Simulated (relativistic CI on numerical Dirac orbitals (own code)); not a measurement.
# Mt³⁺: one ion under different settings, part 2 of 2

How much do the settings matter for Mt³⁺? One ion, several inputs.

Calculated with an in-house relativistic CI code, version 3; Dirac-Coulomb-Breit CI, KLI orbitals optimised for each configuration.

## 6. Start potential thomas-fermi

Settings of the run:

```ini
atom Mt  Z=109  charge=3  electrons=106
nucleus A=277  rms_radius_fm=6.0196
hamiltonian dirac-coulomb  breit=on  qed=on  c_scale=1
orbitals kli  potential=per-configuration
slater_scale 1
correlation none
mixing on
grid step=0.0125 r_max=98.4
scf mixing=0.4 start=thomas-fermi max_iterations=150 tolerance=2e-08 node_fill=0.05
configurations
  [Rn] 5f14 6d5 7s
  [Rn] 5f14 6d6
  [Rn] 5f14 6d4 7s2
  [Rn] 5f14 6d5 7p
  [Rn] 5f14 6d5 8s
end
```

Results of the run:

```text
{
  "status": "converged",
  "levels [i, E_cm, J2, conf, term, w_term]": [
    [0, 0, 6, "6d5 7s", "7S", 0.7505],
    [1, 12435.548, 0, "6d4 7s2", "3P", 0.1862],
    [2, 12868.706, 8, "6d6", "5D", 0.5939],
    [3, 13051.839, 4, "6d6", "5D", 0.1982],
    [4, 17065.98, 6, "6d6", "5D", 0.2771],
    [5, 18379.974, 2, "6d6", "5D", 0.3279],
    [6, 23254.542, 4, "6d5 7s", "5G", 0.2437],
    [7, 23991.926, 6, "6d6", "5D", 0.2414],
    "... 22 more rows left out ..."
  ],
  "total_energy [Ha]": -43800.967087,
  "n_levels_all": 430,
  "overlap": 2.89674e-11,
  "scf_iterations": [12, 12, 15, 12, 12],
  "orbital_energies [Ha]": {"1s": -6527.71, "2s": -1309.14, "2p1/2": -1273.79, "2p3/2": -933.067, "3s": -348.821, "3p1/2": -331.661, "3p3/2": -249.857, "3d3/2": -222.975, "3d5/2": -208.515, "4s": -98.9474, "4p1/2": -90.6334, "4p3/2": -67.5643, "4d3/2": -54.6181, "4d5/2": -50.7775, "4f5/2": -33.7851, "4f7/2": -32.6699, "5s": -25.7069, "5p1/2": -22.0652, "5p3/2": -15.6865, "5d3/2": -10.3795, "5d5/2": -9.46432, "5f5/2": -3.31237, "5f7/2": -3.13433, "6s": -5.47275, "6p1/2": -4.22156, "6p3/2": -2.97614, "6d3/2": -1.56959, "6d5/2": -1.46792, "7s": -1.4714},
  "configurations [conf, odd, states, E_av_Ha, breit_Ha, qed_Ha]": [
    ["6d5 7s", 0, 504, -43923.5454, 71.48, 51.39],
    ["6d6", 0, 210, -43923.5793, 71.48, 51.39],
    ["6d4 7s2", 0, 210, -43923.46348, 71.48, 51.39],
    ["6d5 7p", 1, 1512, -43923.12982, 71.48, 51.39],
    ["6d5 8s", 0, 504, -43922.81329, 71.48, 51.39]
  ],
  "scf_steps of the first configuration [iteration, E_Ha, residual, outer_eigenvalue_Ha]": [
    [1, -43915.3839, 1.3, -1.158],
    [2, -43921.81633, 0.702, -1.362],
    [3, -43923.40826, 0.2, -1.458],
    [4, -43923.52364, 0.0662, -1.473],
    [5, -43923.54626, 0.00644, -1.469],
    [6, -43923.545, 0.00211, -1.471],
    [7, -43923.54542, 0.000368, -1.471],
    [8, -43923.54542, 7.87e-05, -1.471],
    [9, -43923.5454, 1.15e-05, -1.471],
    [10, -43923.5454, 5.85e-07, -1.471],
    [11, -43923.5454, 8.72e-08, -1.471],
    [12, -43923.5454, 4.23e-09, -1.471]
  ]
}
```

Run time: 0.84 s. Hardware: 1 thread of Neoverse-V2, shared host.

## 7. Potential mixing 1.3

Settings: those of step 6 with these lines changed.

```diff
@@ -8,3 +8,3 @@
 grid step=0.0125 r_max=98.4
-scf mixing=0.4 start=thomas-fermi max_iterations=150 tolerance=2e-08 node_fill=0.05
+scf mixing=1.3 start=green max_iterations=61 tolerance=2e-08 node_fill=0.05
 configurations
```

Results of the run:

```text
{
  "status": "converged",
  "levels [i, E_cm, J2, conf, term, w_term]": [
    [0, 0, 6, "6d5 7s", "7S", 0.7505],
    [1, 12435.55, 0, "6d4 7s2", "3P", 0.1862],
    [2, 12868.708, 8, "6d6", "5D", 0.5939],
    [3, 13051.841, 4, "6d6", "5D", 0.1982],
    [4, 17065.981, 6, "6d6", "5D", 0.2771],
    [5, 18379.975, 2, "6d6", "5D", 0.3279],
    [6, 23254.542, 4, "6d5 7s", "5G", 0.2437],
    [7, 23991.927, 6, "6d6", "5D", 0.2414],
    "... 22 more rows left out ..."
  ],
  "total_energy [Ha]": -43800.967087,
  "n_levels_all": 430,
  "overlap": 2.8968e-11,
  "scf_iterations": [26, 16, 21, 14, 16],
  "orbital_energies [Ha]": {"1s": -6527.71, "2s": -1309.14, "2p1/2": -1273.79, "2p3/2": -933.067, "3s": -348.821, "3p1/2": -331.661, "3p3/2": -249.857, "3d3/2": -222.975, "3d5/2": -208.515, "4s": -98.9474, "4p1/2": -90.6334, "4p3/2": -67.5643, "4d3/2": -54.6181, "4d5/2": -50.7775, "4f5/2": -33.7851, "4f7/2": -32.6699, "5s": -25.7069, "5p1/2": -22.0652, "5p3/2": -15.6865, "5d3/2": -10.3795, "5d5/2": -9.46432, "5f5/2": -3.31237, "5f7/2": -3.13433, "6s": -5.47275, "6p1/2": -4.22156, "6p3/2": -2.97614, "6d3/2": -1.56959, "6d5/2": -1.46792, "7s": -1.4714},
  "configurations [conf, odd, states, E_av_Ha, breit_Ha, qed_Ha]": [
    ["6d5 7s", 0, 504, -43923.5454, 71.48, 51.39],
    ["6d6", 0, 210, -43923.5793, 71.48, 51.39],
    ["6d4 7s2", 0, 210, -43923.46348, 71.48, 51.39],
    ["6d5 7p", 1, 1512, -43923.12982, 71.48, 51.39],
    ["6d5 8s", 0, 504, -43922.81329, 71.48, 51.39]
  ],
  "scf_steps of the first configuration [iteration, E_Ha, residual, outer_eigenvalue_Ha]": [
    [1, -43836.76938, 3.53, -2.498],
    [2, -43513.50846, 12.4, -0.7879],
    [3, -43914.39189, 0.966, -2.87],
    [4, -43921.7345, 0.936, -2.088],
    [5, -43923.17737, 0.509, -1.84],
    [6, -43923.13564, 0.536, -1.87],
    [7, -43923.51558, 0.122, -1.341],
    [8, -43923.54144, 0.0367, -1.401],
    [9, -43923.54324, 0.0287, -1.408],
    [10, -43923.54169, 0.0901, -1.469],
    ["...", "...", "...", "..."],
    [17, -43923.54598, 0.00167, -1.468],
    [18, -43923.54534, 0.000472, -1.472],
    [19, -43923.54538, 0.000125, -1.471],
    [20, -43923.5454, 0.000138, -1.471],
    [21, -43923.54539, 6.09e-05, -1.471],
    [22, -43923.5454, 3.3e-06, -1.471],
    [23, -43923.5454, 1.16e-06, -1.471],
    [24, -43923.5454, 3.9e-07, -1.471],
    [25, -43923.5454, 1.83e-07, -1.471],
    [26, -43923.5454, 3.32e-09, -1.471]
  ]
}
```

Wall time 1.1 s (1 thread of Neoverse-V2, shared host).

An extreme setting, but here it did no harm: energy and levels are those of the usual run.

## 8. Node fill 5

Settings: those of step 7 with these lines changed.

```diff
@@ -8,3 +8,3 @@
 grid step=0.0125 r_max=98.4
-scf mixing=1.3 start=green max_iterations=61 tolerance=2e-08 node_fill=0.05
+scf mixing=0.4 start=green max_iterations=72 tolerance=2e-08 node_fill=5
 configurations
```

Results of the run:

```text
{
  "status": "converged",
  "levels [i, E_cm, J2, conf, term, w_term]": [
    [0, 0, 6, "6d5 7s", "7S", 0.5768],
    [1, 9865.2884, 0, "6d4 7s2", "3P", 0.2729],
    [2, 11139.447, 4, "6d6", "3P", 0.1364],
    [3, 13437.877, 8, "6d6", "5D", 0.4857],
    [4, 17660.231, 6, "6d5 7s", "7S", 0.2174],
    [5, 20474.621, 2, "6d5 7s", "5D", 0.2479],
    [6, 22566.682, 4, "6d5 7s", "5G", 0.2268],
    [7, 25921.08, 6, "6d6", "5D", 0.308],
    "... 22 more rows left out ..."
  ],
  "total_energy [Ha]": -43799.799201,
  "n_levels_all": 430,
  "overlap": 2.35247e-11,
  "scf_iterations": [14, 13, 14, 13, 14],
  "orbital_energies [Ha]": {"1s": -6507.97, "2s": -1299.25, "2p1/2": -1262.31, "2p3/2": -924.112, "3s": -344.229, "3p1/2": -326.678, "3p3/2": -245.79, "3d3/2": -218.629, "3d5/2": -204.431, "4s": -96.7152, "4p1/2": -88.3202, "4p3/2": -65.6647, "4d3/2": -52.7008, "4d5/2": -48.969, "4f5/2": -32.0226, "4f7/2": -30.9526, "5s": -24.8235, "5p1/2": -21.1859, "5p3/2": -14.9675, "5d3/2": -9.7193, "5d5/2": -8.83974, "5f5/2": -2.83046, "5f7/2": -2.66659, "6s": -5.10664, "6p1/2": -3.88019, "6p3/2": -2.70441, "6d3/2": -1.37891, "6d5/2": -1.29272, "7s": -1.35779},
  "configurations [conf, odd, states, E_av_Ha, breit_Ha, qed_Ha]": [
    ["6d5 7s", 0, 504, -43921.62221, 70.9, 51.25],
    ["6d6", 0, 210, -43921.65451, 70.89, 51.24],
    ["6d4 7s2", 0, 210, -43921.54366, 70.9, 51.25],
    ["6d5 7p", 1, 1512, -43921.20985, 70.9, 51.24],
    ["6d5 8s", 0, 504, -43920.89237, 70.9, 51.24]
  ],
  "scf_steps of the first configuration [iteration, E_Ha, residual, outer_eigenvalue_Ha]": [
    [1, -43836.76938, 4.07, -2.498],
    [2, -43918.50631, 1.7, -1.561],
    [3, -43920.7229, 0.566, -1.312],
    [4, -43922.28286, 0.292, -1.355],
    [5, -43921.33137, 0.0639, -1.339],
    [6, -43921.61189, 0.0165, -1.352],
    [7, -43921.61133, 0.00395, -1.356],
    [8, -43921.61504, 0.00255, -1.357],
    [9, -43921.62418, 0.000659, -1.358],
    [10, -43921.62226, 1.25e-05, -1.358],
    [11, -43921.6222, 5.06e-06, -1.358],
    [12, -43921.62221, 1.52e-07, -1.358],
    [13, -43921.62221, 5.09e-08, -1.358],
    [14, -43921.62221, 3.41e-09, -1.358]
  ]
}
```

It took 0.9 s on 1 thread of Neoverse-V2, shared host.

This setting is unsound; the numbers are not properties of the ion.

## 9. Comparison

What follows sums up all 2 parts.

| setting | total energy less usual (Ha) | largest shift of a level among the lowest eight of both runs, same label and place (cm⁻¹) | SCF iterations | time | lowest level | kind of change |
| --- | --- | --- | --- | --- | --- | --- |
| usual | 0 | 0 | 68 | 0.89 s | 6d5 7s 7S3 | - |
| node fill 0.2 | -0.0326 | 454 | 69 | 0.9 s | 6d5 7s 7S3 | numerical |
| Slater scale 0.5 | 0.0919 | 9260 | 68 | 0.9 s | 6d5 7s [6d5/2 7s] J=3 | model term |
| speed-of-light factor 2 | 4.44e+03 | - | 60 | 0.83 s | 6d6 5D4 | unphysical constant |
| start potential thomas-fermi | 0 | 0 | 63 | 0.84 s | 6d5 7s 7S3 | numerical |
| potential mixing 1.3 | 0 | 0 | 93 | 1.1 s | 6d5 7s 7S3 | extreme, harmless here |
| node fill 5 | 1.17 | 2570 | 68 | 0.9 s | 6d5 7s 7S3 | unsound |

## 10. What came out

```
                    quantity           value
lowest level, usual settings      6d5 7s 7S3
                total energy  -43800.9671 Ha
            first excitation    12435.5 cm⁻¹
```

**Reading.** The lowest level changes under «speed-of-light factor 2». Among the runs whose levels can be followed, they move most under «Slater scale 0.5» (model term), by up to 9260 cm⁻¹. No visible change in the result comes from «start potential thomas-fermi» or «potential mixing 1.3». Only the listed configurations are in the model. Near neutrality, missing correlation can shift configurations against each other by thousands of cm⁻¹. The first configuration was taken from a lighter ion with as many electrons.
